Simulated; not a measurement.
# BaFeO3: the cost of one run

Computed with an electronic-structure code (DFT PBE with spin–orbit coupling, plane waves, PAW (the target; the first runs use scalar-relativistic PBE), unless a step's input says otherwise).

The COD entry's cell or inner coordinates are ideal or old and differ from later refinements, so a difference from it is no clean test against experiment.

1 further run of the same task is left out (it didn't finish). Runs told in other sessions of the task aren't counted.

**1. The system as given**

It takes space group Pm-3m (No. 221, cubic). Conventional cell: a = 4.033 Å, b = 4.033 Å, c = 4.033 Å, α = 90.00°, β = 90.00°, γ = 90.00°. Around Ba (site symmetry m-3m) lie 12 O at 2.85 Å. Fe (site symmetry m-3m) has 6 O at 2.02 Å in its first shell of neighbours. O (site symmetry 4/mmm) has 2 Fe at 2.02 Å and 4 Ba at 2.85 Å in its first shell of neighbours.

Structure file:

```xyz
5
Lattice="4.0334 0.0000 0.0000 0.0000 4.0334 0.0000 0.0000 0.0000 4.0334" Properties=species:S:1:pos:R:3 pbc="T T T"
Ba    0.0000    0.0000    0.0000
Fe    2.0167    2.0167    2.0167
O     2.0167    2.0167    0.0000
O     0.0000    2.0167    2.0167
O     2.0167    0.0000    2.0167
```

Starting moments: Fe 4.00 μB.

**2. The first run (PBE, 6×6×6 mesh)**

input.yaml reads:

```yaml
crystal:
  lattice:
    - [4.0333555798, 0.0, 0.0]
    - [0.0, 4.0333555798, 0.0]
    - [0.0, 0.0, 4.0333555798]
  atoms:
    - { symbol: Ba, position: [0.0, 0.0, 0.0] }
    - { symbol: Fe, position: [0.5, 0.5, 0.5], spin: 4.0 }
    - { symbol: O, position: [0.5, 0.5, 0.0] }
    - { symbol: O, position: [0.0, 0.5, 0.5] }
    - { symbol: O, position: [0.5, 0.0, 0.5] }
basis:
  ecutwfc: 420
  ecutrho_ratio: 4
kpoints:
  mp_grid: { grid: [6, 6, 6] }
hamiltonian:
  xc: pbe
scf:
  occupations: { method: gaussian, width: 0.05 }
output:
  forces: true
  stress: true
  eigenvalues: true
  populations: true
magnetization:
  spin_polarized: true
```

Launch:

```console
> dft run input.yaml --threads 4 --pin off --max-ram 7168MiB --backend cpu --events-out ev --progress --plain --runs-dir out
```

What time and memory should one allow on 4 threads of Arm Neoverse V2, shared host?

About 2.6 s, with a peak of 0.41 GiB.
